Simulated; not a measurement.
Working through a single point in a Gaussian basis of CH₆AlNSi, SMILES C=[N][AlH][SiH3]

Computed with the DFT code, driven from Python.

Run as a notebook:

**Cell 1**
```python
import dft as az

GEOMETRY = """
C    -1.56490    1.37630   -0.45170
N    -0.43570    1.65060   -0.90880
Al    1.00220    0.48830   -0.58530
Si    0.79860   -1.46420    0.70200
H    -2.41320    2.11010   -0.70060
H    -1.82990    0.55400    0.12970
H     2.50690    0.83740   -1.15060
H     2.03990   -2.17830    0.81170
H     0.24690   -1.09370    2.08850
H    -0.26770   -2.33150    0.06800
"""

geometry = az.Crystal.molecule()
for line in GEOMETRY.strip().splitlines():
    symbol, *xyz = line.split()
    geometry = geometry.atom(symbol, [float(v) for v in xyz])
```

**Cell 2**
```python
setup = (
    geometry.calculation()
    .basis(gaussian="def2-SVP")
    .functional(az.LibraryFunctional("PBE0-DH"))
)
result = setup.run(threads=1, backend="cpu")
data = result.report

{key: value for key, value in data.items() if isinstance(value, (int, float)) and "ev" in key}
```
Output:
```text
{'free_energy_ev': -17080.3714475383, 'reference_energy_ev': -17078.408889921917}
```

**Cell 3**
```python
print(f"E = {data['free_energy_ev']:.6f} eV = {data['free_energy_ev'] / 27.211386246:.7f} Ha")
print("converged:", data["converged"], " doubts:", data["published_state_doubts"] or "none")
```
Output:
```text
E = -17080.371448 eV = -627.6920732 Ha
converged: True  doubts: none
```

**Cell 4**
```python
state = data["mean_field"]["state"]
print(f"mean field: {state['energy']['hartree']:.7f} Ha, <S^2> = {abs(state['spin_squared']):.4f}, stability: {state.get('stability', {}).get('kind')}")
```
Output:
```text
mean field: -627.6199505 Ha, <S^2> = 0.0000, stability: minimum
```

Reading the output:
- Total energies depend on the basis set; only differences at equal settings carry meaning.
- The geometry is a force-field or estimated start, not a minimum of this method, and the basis set is short of its limit.
- For a double hybrid the total adds scaled second-order correlation to the self-consistent reference.
- Timing: 5.3 s on 1 thread of Arm Neoverse V1, with other jobs on the host, peak memory 0.22 GiB.
